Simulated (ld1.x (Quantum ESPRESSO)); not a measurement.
# A PAW potential for zinc, from input to tests

Aim: build the potential from the settings below, then test how well it stands in for the atom: other configurations, scattering, ghost states and the plane-wave cutoff that it needs.

The numbers are computed with ld1.x (Quantum ESPRESSO) 7.5 (PBE, scalar-relativistic, spin-unpolarised reference atom).

## (1) The design

The settings as typed:

| Item | Value |
| --- | --- |
| element | zinc (Zn, Z = 30) |
| type | PAW |
| frozen core | [Ne] |
| valence charge | 20 |
| reference configuration | 3s2 3p6 3d10 4s2 4p0 |
| partial waves | 3s (bound): rcut 0.90, rcutus 0.95 bohr; 4s (bound): rcut 0.90, rcutus 0.95 bohr; 3p (bound): rcut 1.00, rcutus 1.10 bohr; 4p (bound, empty): rcut 1.00, rcutus 1.10 bohr; 3d (bound): rcut 1.24, rcutus 1.32 bohr; 3d channel at -0.4 Ry: rcut 1.24, rcutus 1.32 bohr |
| local potential | all-electron potential smoothed inside 1.10 bohr (lloc = -2) |
| core correction | Bessel-smoothed model core inside 0.70 bohr |
| augmentation charge | BG, radius 0.95 bohr |

An earlier all-electron run gives the scale for the radii.

All-electron outer shells of the reference configuration (PBE, scalar-relativistic, ld1.x):

```json
{"shell": "2s", "level (eV)": "-1158.33", "outermost node (bohr)": "0.07", "outermost maximum (bohr)": "0.19"}
{"shell": "2p", "level (eV)": "-1004.03", "outermost node (bohr)": "–", "outermost maximum (bohr)": "0.15"}
{"shell": "3s", "level (eV)": "-129.23", "outermost node (bohr)": "0.28", "outermost maximum (bohr)": "0.59"}
{"shell": "3p", "level (eV)": "-83.40", "outermost node (bohr)": "0.25", "outermost maximum (bohr)": "0.59"}
{"shell": "3d", "level (eV)": "-10.14", "outermost node (bohr)": "–", "outermost maximum (bohr)": "0.57"}
{"shell": "4s", "level (eV)": "-5.98", "outermost node (bohr)": "0.85", "outermost maximum (bohr)": "2.09"}
{"shell": "4p", "level (eV)": "-1.12", "outermost node (bohr)": "0.92", "outermost maximum (bohr)": "3.08"}
```

## (2) Generating the potential

The input, Zn.in:

```
 &input
   title='Zn', zed=30., rel=1, dft='PBE', iswitch=3,
   config='[Ar] 3d10 4s2 4p0',
   nld=3, rlderiv=1.45, eminld=-11.0, emaxld=5.0, deld=0.04
 /
 &inputp
   pseudotype=3, lpaw=.true., tm=.true., lloc=-2, rcloc=1.10,
   nlcc=.true., new_core_ps=.true., rcore=0.70,
   which_augfun='BG', rmatch_augfun=0.95,
   file_pseudopw='Zn.UPF', file_wfcaegen='ae.wfc', file_wfcncgen='nc.wfc', file_beta='beta', file_chi='chi', file_wfcusgen='us.wfc'
 /
6
3S  1  0   2.00   0.00  0.90  0.95  0.0
4S  2  0   2.00   0.00  0.90  0.95  0.0
3P  2  1   6.00   0.00  1.00  1.10  0.0
4P  3  1   0.00   0.00  1.00  1.10  0.0
3D  3  2  10.00   0.00  1.24  1.32  0.0
3D  3  2   0.00  -0.40  1.24  1.32  0.0
 &test
   configts(1)='3s2 3p6 3d10 4s2 4p0'
 /
```

Run with:

```sh
ld1.x < Zn.in > Zn.out
```

What the program wrote to Zn.out (without the banner and most projector matrices):

```text
     Program LD1 v.7.5
     --------------------------- All-electron run ----------------------------

     Zn
     scalar relativistic calculation

     atomic number is 30.00
     dft =PBE   lsd =0 sic =0 latt =0  beta=0.20 tr2=1.0E-14
     Exchange-correlation= PBE
                           (   1   4   3   4   0   0   0)
     mesh =1201 r(mesh) =  99.36527 a.u. xmin = -7.00 dx = 0.01250
     1 Ry =  13.60569312 eV, c = 137.03599908

     n l     nl                  e(Ry)          e(Ha)          e(eV)
     1 0     1S 1( 2.00)      -700.1289      -350.0645     -9525.7391
     2 0     2S 1( 2.00)       -85.1358       -42.5679     -1158.3320
     2 1     2P 1( 6.00)       -73.7947       -36.8974     -1004.0284
     3 0     3S 1( 2.00)        -9.4984        -4.7492      -129.2320
     3 1     3P 1( 6.00)        -6.1299        -3.0650       -83.4022
     3 2     3D 1(10.00)        -0.7453        -0.3726       -10.1401
     4 0     4S 1( 2.00)        -0.4394        -0.2197        -5.9784
     4 1     4P 1( 0.00)        -0.0820        -0.0410        -1.1157

     final scf error:  2.0E-15 reached in  27 iterations

     Etot =   -3592.040867 Ry,   -1796.020433 Ha,  -48872.205716 eV

     Ekin =    3649.231452 Ry,    1824.615726 Ha,   49650.323265 eV
     Encl =   -8655.752198 Ry,   -4327.876099 Ha, -117767.508157 eV
     Eh   =    1557.506062 Ry,     778.753031 Ha,   21190.949512 eV
     Exc  =    -143.026182 Ry,     -71.513091 Ha,   -1945.970336 eV

     normalization and overlap integrals

     s(1S/1S) =  1.000000  <r> =   0.0503  <r2> =    0.0034  r(max) =   0.0329
     s(2S/2S) =  1.000000  <r> =   0.2262  <r2> =    0.0604  r(max) =   0.1894
     s(2P/2P) =  1.000000  <r> =   0.1983  <r2> =    0.0482  r(max) =   0.1513
     s(3S/3S) =  1.000000  <r> =   0.6810  <r2> =    0.5360  r(max) =   0.5908
     s(3P/3P) =  1.000000  <r> =   0.7133  <r2> =    0.6015  r(max) =   0.5908
     s(3D/3D) =  1.000000  <r> =   0.9115  <r2> =    1.1324  r(max) =   0.5691
     s(4S/4S) =  1.000000  <r> =   2.6547  <r2> =    8.2934  r(max) =   2.0882
     s(4P/4P) =  1.000000  <r> =   4.3426  <r2> =   23.2889  r(max) =   3.0765

     ------------------------ End of All-electron run ------------------------

     --------------------- Generating PAW atomic setup --------------------

      Generating local potential from pseudized AE potential:
      Matching radius rcloc =   1.1000
      Enforcing V''(0)=0 (lloc=-2)

      Local pseudo, rcloc= 1.104 Estimated cut-off energy=    26.22 Ry

      Computing core charge for nlcc:

       r > 0.70 : true rho core
      Core charge pseudized with two Bessel functions
      Integrated core pseudo-charge :   0.32
      Wfc-us  3S rcutus= 0.950  Estimated cut-off energy=    57.42 Ry
      Wfc-us  4S rcutus= 0.950  Estimated cut-off energy=   106.90 Ry
      Wfc-us  3P rcutus= 1.104  Estimated cut-off energy=    68.43 Ry
      Wfc-us  4P rcutus= 1.104  Estimated cut-off energy=   124.72 Ry
      Wfc-us  3D rcutus= 1.315  Estimated cut-off energy=    67.36 Ry
      Wfc-us  3D rcutus= 1.315  Estimated cut-off energy=    70.60 Ry

     Required augmentation: BG   radius:    0.950000
     Message from routine us2paw:
     WARNING: using Bloechl style augmentation functions is not a good idea, as analytical overlap are not implemented in pwscf: use BESSEL or GAUSS instead.
     Message from routine us2paw:
     WARNING: using Bloechl style augmentation functions is not a good idea, as analytical overlap are not implemented in pwscf: use BESSEL or GAUSS instead.
     Message from routine us2paw:
     WARNING: using Bloechl style augmentation functions is not a good idea, as analytical overlap are not implemented in pwscf: use BESSEL or GAUSS instead.
     Message from routine us2paw:
     WARNING: using Bloechl style augmentation functions is not a good idea, as analytical overlap are not implemented in pwscf: use BESSEL or GAUSS instead.
     [... 1 repeated line left out ...]
     WARNING: using Bloechl style augmentation functions is not a good idea, as analytical overlap are not implemented in pwscf: use BESSEL or GAUSS instead.
     [... 1 repeated line left out ...]
     WARNING: using Bloechl style augmentation functions is not a good idea, as analytical overlap are not implemented in pwscf: use BESSEL or GAUSS instead.
     [... 1 repeated line left out ...]
     WARNING: using Bloechl style augmentation functions is not a good idea, as analytical overlap are not implemented in pwscf: use BESSEL or GAUSS instead.
     [... 1 repeated line left out ...]
     WARNING: using Bloechl style augmentation functions is not a good idea, as analytical overlap are not implemented in pwscf: use BESSEL or GAUSS instead.
     [... 1 repeated line left out ...]
     WARNING: using Bloechl style augmentation functions is not a good idea, as analytical overlap are not implemented in pwscf: use BESSEL or GAUSS instead.
     [... 1 repeated line left out ...]
     WARNING: using Bloechl style augmentation functions is not a good idea, as analytical overlap are not implemented in pwscf: use BESSEL or GAUSS instead.
     [... 1 repeated line left out ...]
     WARNING: using Bloechl style augmentation functions is not a good idea, as analytical overlap are not implemented in pwscf: use BESSEL or GAUSS instead.
     [... 1 repeated line left out ...]
     WARNING: using Bloechl style augmentation functions is not a good idea, as analytical overlap are not implemented in pwscf: use BESSEL or GAUSS instead.
     [... 1 repeated line left out ...]
     WARNING: using Bloechl style augmentation functions is not a good idea, as analytical overlap are not implemented in pwscf: use BESSEL or GAUSS instead.
     [... 1 repeated line left out ...]
     WARNING: using Bloechl style augmentation functions is not a good idea, as analytical overlap are not implemented in pwscf: use BESSEL or GAUSS instead.
     [... 1 repeated line left out ...]
     WARNING: using Bloechl style augmentation functions is not a good idea, as analytical overlap are not implemented in pwscf: use BESSEL or GAUSS instead.
     [... 1 repeated line left out ...]
     WARNING: using Bloechl style augmentation functions is not a good idea, as analytical overlap are not implemented in pwscf: use BESSEL or GAUSS instead.
     [... 1 repeated line left out ...]
     WARNING: using Bloechl style augmentation functions is not a good idea, as analytical overlap are not implemented in pwscf: use BESSEL or GAUSS instead.
     [... 1 repeated line left out ...]
     WARNING: using Bloechl style augmentation functions is not a good idea, as analytical overlap are not implemented in pwscf: use BESSEL or GAUSS instead.
     [... 1 repeated line left out ...]
     WARNING: using Bloechl style augmentation functions is not a good idea, as analytical overlap are not implemented in pwscf: use BESSEL or GAUSS instead.
     [... 1 repeated line left out ...]
     WARNING: using Bloechl style augmentation functions is not a good idea, as analytical overlap are not implemented in pwscf: use BESSEL or GAUSS instead.
     [... 1 repeated line left out ...]
     WARNING: using Bloechl style augmentation functions is not a good idea, as analytical overlap are not implemented in pwscf: use BESSEL or GAUSS instead.
     [... 1 repeated line left out ...]
     WARNING: using Bloechl style augmentation functions is not a good idea, as analytical overlap are not implemented in pwscf: use BESSEL or GAUSS instead.
     [... 1 repeated line left out ...]
     WARNING: using Bloechl style augmentation functions is not a good idea, as analytical overlap are not implemented in pwscf: use BESSEL or GAUSS instead.
     [... 1 repeated line left out ...]
     WARNING: using Bloechl style augmentation functions is not a good idea, as analytical overlap are not implemented in pwscf: use BESSEL or GAUSS instead.
     [... 1 repeated line left out ...]
     WARNING: using Bloechl style augmentation functions is not a good idea, as analytical overlap are not implemented in pwscf: use BESSEL or GAUSS instead.
     [... 1 repeated line left out ...]
     WARNING: using Bloechl style augmentation functions is not a good idea, as analytical overlap are not implemented in pwscf: use BESSEL or GAUSS instead.
     Gaussians generated with zeta:    34.284107

     Estimated PAW energy = -549.860730 Ryd

     The PAW screened D coefficients
    -0.99534    -0.14321     0.00000     0.00000     0.00000     0.00000
    -0.14321    -0.07435     0.00000     0.00000     0.00000     0.00000
     0.00000     0.00000    -6.18674    -0.85919     0.00000     0.00000
     0.00000     0.00000    -0.85919    -0.27339     0.00000     0.00000
     0.00000     0.00000     0.00000     0.00000    -2.43243    -1.32979
     0.00000     0.00000     0.00000     0.00000    -1.32979    -0.72480

     The PAW descreened D coefficients (US)
   -10.94154    -2.87200     0.00000     0.00000     0.00000     0.00000
    -2.87200    -0.82940     0.00000     0.00000     0.00000     0.00000
     0.00000     0.00000     2.47504    -1.29308     0.00000     0.00000
     0.00000     0.00000    -1.29308    -0.63257     0.00000     0.00000
     0.00000     0.00000     0.00000     0.00000    16.08786     9.29189
     0.00000     0.00000     0.00000     0.00000     9.29189     5.36645

     ------------------- End of pseudopotential generation -------------------

     [... the all-electron block is printed once more ...]


     Computing logarithmic derivative in   1.44422
     Computing logarithmic derivative in   1.44422
     Computing the partial wave expansion
     R is outside the sphere for l=    0 j= 0.00
     R is outside the sphere for l=    0 j= 0.00
     R is outside the sphere for l=    1 j= 0.00
     R is outside the sphere for l=    1 j= 0.00
     R is outside the sphere for l=    2 j= 0.00
     R is outside the sphere for l=    2 j= 0.00

     ---------------------- Testing the pseudopotential ----------------------

     Zn
     scalar relativistic calculation

     atomic number is 30.00   valence charge is 20.00
     dft = SLA  PW   PBX  PBC   lsd =0 sic =0 latt =0  beta=0.20 tr2=1.0E-14
     mesh =1201 r(mesh) =  99.36527 xmin = -7.00 dx = 0.01250

     n l     nl             e AE (Ry)        e PS (Ry)    De AE-PS (Ry)
     1 0     3S   1( 2.00)       -9.49837       -9.49837       -0.00000
     2 1     3P   1( 6.00)       -6.12995       -6.12992       -0.00003
     3 2     3D   1(10.00)       -0.74529       -0.74524       -0.00005
     2 0     4S   1( 2.00)       -0.43941       -0.43940       -0.00001
     3 1     4P   1( 0.00)       -0.08200       -0.08200       -0.00000

     eps = 2.1E-15  iter = 10

     Etot =   -3592.040867 Ry,   -1796.020433 Ha,  -48872.205716 eV
     Etotps =  -549.860724 Ry,    -274.930362 Ha,   -7481.236273 eV

     Ekin =     502.499542 Ry,     251.249771 Ha,    6836.854561 eV
     Encl =   -1311.989581 Ry,    -655.994791 Ha,  -17850.527624 eV
     Ehrt =     402.655744 Ry,     201.327872 Ha,    5478.410483 eV
     Ecxc =    -143.026428 Ry,     -71.513214 Ha,   -1945.973693 eV
     (Ecc =      -0.477677 Ry,      -0.238839 Ha,      -6.499130 eV)

     ---------------------- End of pseudopotential test ----------------------
```

Run time: 3.1 s. Hardware: 1 thread of Intel Xeon Platinum 8488C, shared host. This counts the later configuration tests of the new file too.

Partial waves on a coarse radial grid (AE all-electron, PS pseudo):

```csv
r (bohr),3d AE,3d PS
0.066,0.0473,0.0013
0.132,0.2162,0.0101
0.198,0.4382,0.0329
0.264,0.6478,0.0739
0.330,0.8142,0.1346
0.396,0.9305,0.2137
0.462,1.0004,0.3067
0.528,1.0318,0.4073
0.594,1.0340,0.5078
0.660,1.0158,0.6000
0.726,0.9839,0.6771
0.792,0.9436,0.7339
0.858,0.8985,0.7677
0.924,0.8512,0.7785
0.990,0.8035,0.7689
1.056,0.7564,0.7435
1.122,0.7108,0.7076
1.188,0.6671,0.6669
1.254,0.6255,0.6255
1.320,0.5862,0.5862
1.386,0.5491,0.5491
1.452,0.5143,0.5143
1.518,0.4818,0.4818
1.584,0.4513,0.4513
1.650,0.4228,0.4228
1.716,0.3962,0.3962
```

(Part 1 of 2 ends here.)
